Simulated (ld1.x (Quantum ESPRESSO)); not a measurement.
# Vanadium: generating and testing an ultrasoft potential

Do these settings give a usable potential? It is generated, then checked for transferability, scattering, ghosts and hardness.

Program: ld1.x (Quantum ESPRESSO) 7.5. Reference atom: LDA (PW92), scalar-relativistic, spherical and spin-unpolarised. All values are calculated.

### Step 1. Settings

The settings as typed:

```json
{
 "element": "vanadium (V, Z = 23)",
 "type": "ultrasoft",
 "frozen core": "[Ne]",
 "valence charge": "13",
 "reference configuration": "3s2 3p6 3d2 4s0 4p0 (charge +3)",
 "partial waves": "3s (bound): rcut 1.35, rcutus 1.55 bohr; 4s (bound, empty): rcut 1.35, rcutus 1.55 bohr; 3p (bound): rcut 1.30, rcutus 1.70 bohr; 4p (bound, empty): rcut 1.30, rcutus 1.70 bohr; 3d (bound): rcut 1.30, rcutus 1.40 bohr; 3d channel at 0.5 Ry: rcut 1.30, rcutus 1.40 bohr",
 "local potential": "all-electron potential smoothed inside 1.25 bohr (lloc = -1)",
 "core correction": "Bessel-smoothed model core inside 1.20 bohr",
 "augmentation charge": "PSQ, inside the norm-conserving radii"
}
```

The nodes and maxima of the atom's own shells, from an earlier all-electron run, set the scale for the radii.

All-electron outer shells of the reference configuration (LDA (PW92), scalar-relativistic, ld1.x):

```csv
shell,level (eV),outermost node (bohr),outermost maximum (bohr)
2p,-537.83,–,0.21
3s,-103.45,0.38,0.82
3p,-77.27,0.35,0.84
3d,-37.22,–,0.85
4s,-27.68,1.13,2.26
4p,-21.66,1.22,2.56
4f,-8.57,–,4.33
```

### Step 2. The generation run

V.in reads:

```
 &input
   title='V', zed=23., rel=1, dft='PW', iswitch=3,
   config='[Ar] 3d2 4s0 4p0',
   nld=3, rlderiv=1.85, eminld=-10.0, emaxld=5.0, deld=0.04
 /
 &inputp
   pseudotype=3, tm=.true., lloc=-1, rcloc=1.25,
   nlcc=.true., new_core_ps=.true., rcore=1.20,
   which_augfun='PSQ', rmatch_augfun_nc=.true.,
   file_pseudopw='V.UPF', file_wfcaegen='ae.wfc', file_wfcncgen='nc.wfc', file_beta='beta', file_chi='chi', file_wfcusgen='us.wfc'
 /
6
3S  1  0   2.00   0.00  1.35  1.55  0.0
4S  2  0   0.00   0.00  1.35  1.55  0.0
3P  2  1   6.00   0.00  1.30  1.70  0.0
4P  3  1   0.00   0.00  1.30  1.70  0.0
3D  3  2   2.00   0.00  1.30  1.40  0.0
3D  3  2   0.00   0.50  1.30  1.40  0.0
 &test
   configts(1)='3s2 3p6 3d2 4s0 4p0'
 /
```

On the command line:

```console
$ ld1.x < V.in > V.out
```

What the program wrote to V.out (without the banner and most projector matrices):

```text
     Program LD1 v.7.5
     --------------------------- All-electron run ----------------------------

     V
     scalar relativistic calculation

     atomic number is 23.00
     dft =PW   lsd =0 sic =0 latt =0  beta=0.20 tr2=1.0E-14
     Exchange-correlation= PW
                           (   1   4   0   0   0   0   0)
     mesh =1181 r(mesh) = 100.93793 a.u. xmin = -7.00 dx = 0.01250
     1 Ry =  13.60569312 eV, c = 137.03599908

     n l     nl                  e(Ry)          e(Ha)          e(eV)
     1 0     1S 1( 2.00)      -395.8515      -197.9258     -5385.8341
     2 0     2S 1( 2.00)       -46.7542       -23.3771      -636.1231
     2 1     2P 1( 6.00)       -39.5301       -19.7651      -537.8350
     3 0     3S 1( 2.00)        -7.6034        -3.8017      -103.4493
     3 1     3P 1( 6.00)        -5.6795        -2.8397       -77.2734
     3 2     3D 1( 2.00)        -2.7355        -1.3677       -37.2179
     4 0     4S 1( 0.00)        -2.0342        -1.0171       -27.6761
     4 1     4P 1( 0.00)        -1.5918        -0.7959       -21.6570

     final scf error:  5.7E-15 reached in  30 iterations

     Etot =   -1890.327493 Ry,    -945.163747 Ha,  -25719.215772 eV

     Ekin =    1906.985114 Ry,     953.492557 Ha,   25945.854244 eV
     Encl =   -4453.370160 Ry,   -2226.685080 Ha,  -60591.187763 eV
     Eh   =     740.514483 Ry,     370.257242 Ha,   10075.212811 eV
     Exc  =     -84.456929 Ry,     -42.228465 Ha,   -1149.095064 eV

     normalization and overlap integrals

     s(1S/1S) =  1.000000  <r> =   0.0666  <r2> =    0.0060  r(max) =   0.0435
     s(2S/2S) =  1.000000  <r> =   0.3091  <r2> =    0.1129  r(max) =   0.2565
     s(2P/2P) =  1.000000  <r> =   0.2745  <r2> =    0.0929  r(max) =   0.2074
     s(3S/3S) =  1.000000  <r> =   0.9388  <r2> =    1.0149  r(max) =   0.8204
     s(3P/3P) =  1.000000  <r> =   0.9944  <r2> =    1.1594  r(max) =   0.8411
     s(3D/3D) =  1.000000  <r> =   1.1755  <r2> =    1.7164  r(max) =   0.8517
     s(4S/4S) =  1.000000  <r> =   2.4913  <r2> =    6.9928  r(max) =   2.2581
     s(4P/4P) =  1.000000  <r> =   2.8277  <r2> =    9.0520  r(max) =   2.5587

     ------------------------ End of All-electron run ------------------------

     --------------------- Generating US pseudopotential ---------------------

      Generating local potential from pseudized AE potential:
      Matching radius rcloc =   1.2500

      Local pseudo, rcloc= 1.239 Estimated cut-off energy=    15.18 Ry

      Computing core charge for nlcc:

       r > 1.21 : true rho core
      Core charge pseudized with two Bessel functions
      Integrated core pseudo-charge :   0.05
      Wfc-us  3S rcutus= 1.552  Estimated cut-off energy=    22.54 Ry
      Wfc-us  4S rcutus= 1.552  Estimated cut-off energy=    46.56 Ry
      Wfc-us  3P rcutus= 1.715  Estimated cut-off energy=    28.98 Ry
      Wfc-us  4P rcutus= 1.715  Estimated cut-off energy=    55.31 Ry
      Wfc-us  3D rcutus= 1.404  Estimated cut-off energy=    58.34 Ry
      Wfc-us  3D rcutus= 1.404  Estimated cut-off energy=    99.06 Ry

     Q pseudized with Bessel functions
     Expected ecutrho=     258.6487 due to l1=  2   l2=  2

     ------------------- End of pseudopotential generation -------------------

     [... the all-electron block is printed once more ...]


     Computing logarithmic derivative in   1.86037
     Computing logarithmic derivative in   1.86037
     Computing the partial wave expansion
     R is outside the sphere for l=    0 j= 0.00
     R is outside the sphere for l=    0 j= 0.00
     R is outside the sphere for l=    1 j= 0.00
     R is outside the sphere for l=    1 j= 0.00
     R is outside the sphere for l=    2 j= 0.00
     R is outside the sphere for l=    2 j= 0.00

     ---------------------- Testing the pseudopotential ----------------------

     V
     scalar relativistic calculation

     atomic number is 23.00   valence charge is 13.00
     dft =PW   lsd =0 sic =0 latt =0  beta=0.20 tr2=1.0E-14
     mesh =1181 r(mesh) = 100.93793 xmin = -7.00 dx = 0.01250

     n l     nl             e AE (Ry)        e PS (Ry)    De AE-PS (Ry)
     1 0     3S   1( 2.00)       -7.60338       -7.60338       -0.00000
     2 1     3P   1( 6.00)       -5.67949       -5.67949       -0.00000
     3 2     3D   1( 2.00)       -2.73547       -2.73547        0.00001
     2 0     4S   1( 0.00)       -2.03416       -2.03415       -0.00000
     3 1     4P   1( 0.00)       -1.59176       -1.59175       -0.00001

     eps = 1.0E-16  iter =  4

     Etot =   -1890.327493 Ry,    -945.163747 Ha,  -25719.215772 eV
     Etotps =  -139.567024 Ry,     -69.783512 Ha,   -1898.906097 eV

     Ekin =      37.142074 Ry,      18.571037 Ha,     505.343664 eV
     Encl =    -275.726891 Ry,    -137.863445 Ha,   -3751.455463 eV
     Ehrt =      89.263641 Ry,      44.631820 Ha,    1214.493700 eV
     Ecxc =     -14.551644 Ry,      -7.275822 Ha,    -197.985204 eV
     (Ecc =      -0.020915 Ry,      -0.010457 Ha,      -0.284557 eV)
     Epseu=      24.305796 Ry,      12.152898 Ha,     330.697207 eV

     ---------------------- End of pseudopotential test ----------------------
```

It took 1.7 s on 1 thread of Neoverse-V1, shared host. This counts the later configuration tests of the new file too.

All-electron and pseudo partial waves u(r) = r·R(r), from the program's wave files:

| r (bohr) | 3s AE | 3s PS |
| --- | --- | --- |
| 0.085 | 0.0192 | 0.2337 |
| 0.170 | -0.5489 | 0.4580 |
| 0.255 | -0.5493 | 0.6639 |
| 0.340 | -0.2031 | 0.8439 |
| 0.425 | 0.2320 | 0.9916 |
| 0.510 | 0.6153 | 1.1032 |
| 0.595 | 0.8944 | 1.1765 |
| 0.680 | 1.0646 | 1.2118 |
| 0.765 | 1.1417 | 1.2112 |
| 0.850 | 1.1486 | 1.1790 |
| 0.935 | 1.1067 | 1.1205 |
| 1.020 | 1.0340 | 1.0422 |
| 1.105 | 0.9443 | 0.9507 |
| 1.190 | 0.8475 | 0.8525 |
| 1.275 | 0.7501 | 0.7534 |
| 1.360 | 0.6567 | 0.6582 |
| 1.445 | 0.5696 | 0.5700 |
| 1.530 | 0.4903 | 0.4903 |
| 1.615 | 0.4194 | 0.4194 |
| 1.700 | 0.3568 | 0.3568 |
| 1.785 | 0.3020 | 0.3020 |
| 1.870 | 0.2546 | 0.2546 |
| 1.955 | 0.2138 | 0.2138 |
| 2.040 | 0.1790 | 0.1790 |
| 2.125 | 0.1494 | 0.1494 |
| 2.210 | 0.1243 | 0.1243 |

### Step 3. Testing the new file in other configurations

V.test.in reads:

```
 &input
   title='V', zed=23., rel=1, dft='PW', iswitch=2,
   config='[Ar] 3d2 4s0 4p0'
 /
 &test
   file_pseudo='V.UPF', nconf=10,
   configts(1)='3s2 3p6 3d2 4s0 4p0',
   configts(2)='3s2 3p6 3d3 4s2 4p0',
   configts(3)='3s2 3p6 3d3 4s1 4p0',
   configts(4)='3s2 3p6 3d3 4s0 4p0',
   configts(5)='3s2 3p6 3d3 4s1.5 4p0',
   configts(6)='3s1 3p6 3d3 4s2 4p0',
   configts(7)='3s2 3p6 3d3 4s0 4p1',
   configts(8)='3s2 3p6 3d1 4s0 4p0',
   configts(9)='3s2 3p6 3d2 4s0 4p0', lsdts(9)=1,
   configts(10)='3s2 3p6 3d3 4s2 4p0', lsdts(10)=1
 /
```

On the command line:

```console
$ ld1.x < V.test.in > V.test.out
```

V.test.out, the pseudopotential blocks:

```text
     ---------------------- Testing the pseudopotential ----------------------

     V
     scalar relativistic calculation

     atomic number is 23.00   valence charge is 13.00
     dft =PW   lsd =0 sic =0 latt =0  beta=0.20 tr2=1.0E-14
     mesh =1181 r(mesh) = 100.93793 xmin = -7.00 dx = 0.01250

     n l     nl             e AE (Ry)        e PS (Ry)    De AE-PS (Ry)
     1 0     3S   1( 2.00)       -7.60338       -7.60338       -0.00000
     2 1     3P   1( 6.00)       -5.67949       -5.67949       -0.00000
     3 2     3D   1( 2.00)       -2.73547       -2.73547        0.00001
     2 0     4S   1( 0.00)       -2.03416       -2.03415       -0.00000
     3 1     4P   1( 0.00)       -1.59176       -1.59175       -0.00001

     eps = 1.0E-16  iter =  4

     Etot =   -1890.327493 Ry,    -945.163747 Ha,  -25719.215772 eV
     Etotps =  -139.567024 Ry,     -69.783512 Ha,   -1898.906097 eV

     Ekin =      37.142074 Ry,      18.571037 Ha,     505.343664 eV
     Encl =    -275.726891 Ry,    -137.863445 Ha,   -3751.455463 eV
     Ehrt =      89.263641 Ry,      44.631820 Ha,    1214.493700 eV
     Ecxc =     -14.551644 Ry,      -7.275822 Ha,    -197.985204 eV
     (Ecc =      -0.020915 Ry,      -0.010457 Ha,      -0.284557 eV)
     Epseu=      24.305796 Ry,      12.152898 Ha,     330.697207 eV

     ---------------------- End of pseudopotential test ----------------------

     ---------------------- Testing the pseudopotential ----------------------

     V
     scalar relativistic calculation

     atomic number is 23.00   valence charge is 13.00
     dft =PW   lsd =0 sic =0 latt =0  beta=0.20 tr2=1.0E-14
     mesh =1181 r(mesh) = 100.93793 xmin = -7.00 dx = 0.01250

     n l     nl             e AE (Ry)        e PS (Ry)    De AE-PS (Ry)
     1 0     3S   1( 2.00)       -5.13256       -5.05768       -0.07487  !
     2 1     3P   1( 6.00)       -3.23093       -3.16031       -0.07062  !
     3 2     3D   1( 3.00)       -0.39554       -0.35623       -0.03931  !
     2 0     4S   1( 2.00)       -0.35620       -0.36112        0.00493
     3 1     4P   1( 0.00)       -0.11216       -0.13569        0.02353  !

     eps = 7.6E-16  iter = 17

     Etot =   -1894.122584 Ry,    -947.061292 Ha,  -25770.850618 eV
     Etotps =  -143.303320 Ry,     -71.651660 Ha,   -1949.740993 eV
     dEtot_ae =      -3.795091 Ry
     dEtot_ps =      -3.736296 Ry,   Delta E=      -0.058795 Ry

     Ekin =      50.957784 Ry,      25.478892 Ha,     693.315970 eV
     Encl =    -311.272343 Ry,    -155.636171 Ha,   -4235.075973 eV
     Ehrt =     117.470363 Ry,      58.735182 Ha,    1598.265711 eV
     Ecxc =     -16.451768 Ry,      -8.225884 Ha,    -223.837700 eV
     (Ecc =      -0.020915 Ry,      -0.010457 Ha,      -0.284557 eV)
     Epseu=      15.992643 Ry,       7.996322 Ha,     217.590998 eV

     ---------------------- End of pseudopotential test ----------------------

     ---------------------- Testing the pseudopotential ----------------------

     V
     scalar relativistic calculation

     atomic number is 23.00   valence charge is 13.00
     dft =PW   lsd =0 sic =0 latt =0  beta=0.20 tr2=1.0E-14
     mesh =1181 r(mesh) = 100.93793 xmin = -7.00 dx = 0.01250

     n l     nl             e AE (Ry)        e PS (Ry)    De AE-PS (Ry)
     1 0     3S   1( 2.00)       -5.69700       -5.61302       -0.08399  !
     2 1     3P   1( 6.00)       -3.79568       -3.71562       -0.08006  !
     3 2     3D   1( 3.00)       -0.94944       -0.90166       -0.04779  !
     2 0     4S   1( 1.00)       -0.82016       -0.82440        0.00424
     3 1     4P   1( 0.00)       -0.51546       -0.55385        0.03839  !

     eps = 8.2E-16  iter = 16

     Etot =   -1893.539440 Ry,    -946.769720 Ha,  -25762.916537 eV
     Etotps =  -142.715446 Ry,     -71.357723 Ha,   -1941.742557 eV
     dEtot_ae =      -3.211947 Ry
     dEtot_ps =      -3.148422 Ry,   Delta E=      -0.063525 Ry

     Ekin =      50.649247 Ry,      25.324624 Ha,     689.118113 eV
     Encl =    -304.168467 Ry,    -152.084233 Ha,   -4138.422819 eV
     Ehrt =     110.600961 Ry,      55.300480 Ha,    1504.802731 eV
     Ecxc =     -16.115693 Ry,      -8.057846 Ha,    -219.265171 eV
     (Ecc =      -0.020915 Ry,      -0.010457 Ha,      -0.284557 eV)
     Epseu=      16.318506 Ry,       8.159253 Ha,     222.024589 eV

     ---------------------- End of pseudopotential test ----------------------

     ---------------------- Testing the pseudopotential ----------------------

     V
     scalar relativistic calculation

     atomic number is 23.00   valence charge is 13.00
     dft =PW   lsd =0 sic =0 latt =0  beta=0.20 tr2=1.0E-14
     mesh =1181 r(mesh) = 100.93793 xmin = -7.00 dx = 0.01250

     n l     nl             e AE (Ry)        e PS (Ry)    De AE-PS (Ry)
     1 0     3S   1( 2.00)       -6.35423       -6.25959       -0.09465  !
     2 1     3P   1( 6.00)       -4.45221       -4.36121       -0.09100  !
     3 2     3D   1( 3.00)       -1.58660       -1.52797       -0.05862  !
     2 0     4S   1( 0.00)       -1.31446       -1.31926        0.00480
     3 1     4P   1( 0.00)       -0.95064       -1.00694        0.05630  !

     eps = 8.8E-15  iter = 12

     Etot =   -1892.470887 Ry,    -946.235444 Ha,  -25748.378139 eV
     Etotps =  -141.642848 Ry,     -70.821424 Ha,   -1927.149119 eV
     dEtot_ae =      -2.143394 Ry
     dEtot_ps =      -2.075824 Ry,   Delta E=      -0.067571 Ry

     Ekin =      49.729572 Ry,      24.864786 Ha,     676.605302 eV
     Encl =    -295.872747 Ry,    -147.936374 Ha,   -4025.553802 eV
     Ehrt =     103.203796 Ry,      51.601898 Ha,    1404.159184 eV
     Ecxc =     -15.770733 Ry,      -7.885367 Ha,    -214.571755 eV
     (Ecc =      -0.020915 Ry,      -0.010457 Ha,      -0.284557 eV)
     Epseu=      17.067264 Ry,       8.533632 Ha,     232.211951 eV

     ---------------------- End of pseudopotential test ----------------------

     ---------------------- Testing the pseudopotential ----------------------

     V
     scalar relativistic calculation

     atomic number is 23.00   valence charge is 13.00
     dft =PW   lsd =0 sic =0 latt =0  beta=0.20 tr2=1.0E-14
     mesh =1181 r(mesh) = 100.93793 xmin = -7.00 dx = 0.01250

     n l     nl             e AE (Ry)        e PS (Ry)    De AE-PS (Ry)
     1 0     3S   1( 2.00)       -5.40138       -5.32218       -0.07920  !
     2 1     3P   1( 6.00)       -3.50001       -3.42489       -0.07511  !
     3 2     3D   1( 3.00)       -0.66015       -0.61695       -0.04320  !
     2 0     4S   1( 1.50)       -0.58070       -0.58543        0.00473
     3 1     4P   1( 0.00)       -0.30488       -0.33614        0.03126  !

     eps = 4.4E-16  iter = 12

     Etot =   -1893.889109 Ry,    -946.944555 Ha,  -25767.674027 eV
     Etotps =  -143.067393 Ry,     -71.533696 Ha,   -1946.531039 eV
     dEtot_ae =      -3.561616 Ry
     dEtot_ps =      -3.500369 Ry,   Delta E=      -0.061247 Ry

     Ekin =      50.872667 Ry,      25.436333 Ha,     692.157893 eV
     Encl =    -307.892828 Ry,    -153.946414 Ha,   -4189.095335 eV
     Ehrt =     114.131182 Ry,      57.065591 Ha,    1552.833838 eV
     Ecxc =     -16.288811 Ry,      -8.144405 Ha,    -221.620561 eV
     (Ecc =      -0.020915 Ry,      -0.010457 Ha,      -0.284557 eV)
     Epseu=      16.110398 Ry,       8.055199 Ha,     219.193126 eV

     ---------------------- End of pseudopotential test ----------------------
```

5 tests gave no usable energy difference (3s1 3p6 3d3 4s2 4p0; 3s2 3p6 3d3 4s0 4p1; 3s2 3p6 3d1 4s0 4p0); the test run stopped with "negative rho".

Energies count from the reference configuration 3s2 3p6 3d2 4s0 4p0; the error is all-electron less pseudo.

| valence configuration | charge | ΔE all-electron (eV) | error AE − PS (meV) |
| --- | --- | --- | --- |
| 3s2 3p6 3d3 4s2 4p0 | 0 | -51.635 | -800 |
| 3s2 3p6 3d3 4s1 4p0 | +1 | -43.701 | -864 |
| 3s2 3p6 3d3 4s0 4p0 | +2 | -29.162 | -919 |
| 3s2 3p6 3d3 4s1.5 4p0 | +0.5 | -48.458 | -833 |

### Step 4. Does it scatter like the atom?

Taken from the files of the generation run. The phase is arctan(r·u′/u) with u = r·R, unwrapped, with energies in Ry. A pole is an energy at which the radial function vanishes at the test radius. The pseudo phase is shifted by a multiple of π to meet the all-electron one at the reference energy. Levels narrower than the energy grid can be missing from the poles. Left out: p, where the overlap operator is not positive , so their phases aren't trusted. The last column is the largest difference on the grid between −1 and +1 Ry.

| channel | radius (bohr) | reference (Ry) | poles AE | poles PS | window around the reference with phases within 0.05 rad (Ry) | largest difference near zero (rad) |
| --- | --- | --- | --- | --- | --- | --- |
| s | 1.86 | -2.03 | -7.30 | -7.30 | the whole range | 0.002 |
| d | 1.86 | -2.74 | -2.00 | -2.00 | the whole range | 0.000 |

Phases (rad) along the scan:

| E (Ry) | s AE | s PS | d AE | d PS |
| --- | --- | --- | --- | --- |
| -10.00 | 1.320 | 1.320 | 1.376 | 1.376 |
| -9.52 | 1.296 | 1.296 | 1.370 | 1.370 |
| -9.04 | 1.258 | 1.258 | 1.362 | 1.362 |
| -8.56 | 1.178 | 1.178 | 1.354 | 1.354 |
| -8.08 | 0.837 | 0.837 | 1.345 | 1.345 |
| -7.60 | -1.317 | -1.317 | 1.334 | 1.334 |
| -7.12 | -1.633 | -1.633 | 1.321 | 1.321 |
| -6.64 | -1.716 | -1.716 | 1.306 | 1.306 |
| -6.16 | -1.760 | -1.760 | 1.287 | 1.287 |
| -5.68 | -1.794 | -1.794 | 1.263 | 1.263 |
| -5.20 | -1.825 | -1.825 | 1.230 | 1.230 |
| -4.72 | -1.857 | -1.857 | 1.183 | 1.183 |
| -4.24 | -1.893 | -1.893 | 1.106 | 1.105 |
| -3.76 | -1.935 | -1.935 | 0.946 | 0.946 |
| -3.28 | -1.989 | -1.989 | 0.445 | 0.444 |
| -2.80 | -2.061 | -2.061 | -0.906 | -0.906 |
| -2.32 | -2.164 | -2.164 | -1.441 | -1.441 |
| -1.84 | -2.320 | -2.320 | -1.616 | -1.616 |
| -1.36 | -2.574 | -2.574 | -1.712 | -1.712 |
| -0.88 | -2.978 | -2.977 | -1.786 | -1.786 |
| -0.40 | -3.482 | -3.481 | -1.856 | -1.856 |
| 0.08 | -3.893 | -3.891 | -1.935 | -1.935 |
| 0.56 | -4.151 | -4.149 | -2.041 | -2.041 |
| 1.04 | -4.310 | -4.308 | -2.199 | -2.199 |
| 1.52 | -4.414 | -4.412 | -2.467 | -2.467 |
| 2.00 | -4.486 | -4.484 | -2.939 | -2.939 |
| 2.48 | -4.539 | -4.537 | -3.546 | -3.547 |
| 2.96 | -4.580 | -4.578 | -3.986 | -3.986 |
| 3.44 | -4.613 | -4.610 | -4.231 | -4.232 |
| 3.92 | -4.640 | -4.637 | -4.374 | -4.375 |
| 4.40 | -4.664 | -4.660 | -4.466 | -4.466 |
| 4.88 | -4.684 | -4.681 | -4.529 | -4.530 |

### Step 5. Plane-wave convergence, by spherical Bessel functions

A separate test, outside the generator: the pseudo-atom's Hamiltonian at the reference potential is diagonalised in spherical Bessel functions j_l(qr) that vanish at 20 bohr, with q² up to the cutoff.

No cutoffs are read. The overlap operator is not positive in p (lowest eigenvalue -1.118), so the test is not defined there. The ghost test is not conclusive.

### Step 6. Summary of results

```
                                                quantity                                                 value
                                                 cutoffs                                        not determined
                                            bound ghosts                                        not determined
                            largest test error (AE − PS)  -919 meV, for 3s2 3p6 3d3 4s0 4p0 (5 tests unsolved)
largest phase difference near zero energy, channels read                                             0.002 rad
         lowest eigenvalue of the overlap (Bessel basis)                                            -1.118 (p)
               density cutoff estimated by the generator                                                259 Ry
```

In words: The overlap operator is not positive definite in p, so a plane-wave run would break down once the basis is large enough. By total energies transferability is poor: the largest error is 919 meV on 29.2 eV, for 3s2 3p6 3d3 4s0 4p0. The test run broke off, so later configurations gave nothing; the verdict rests on few tests. No cutoffs are read. Ghosts could not be judged. Near zero energy the phases of the channels with partial waves that could be evaluated agree within 0.002 rad. These are tests on the free atom; a crystal test is still owed.
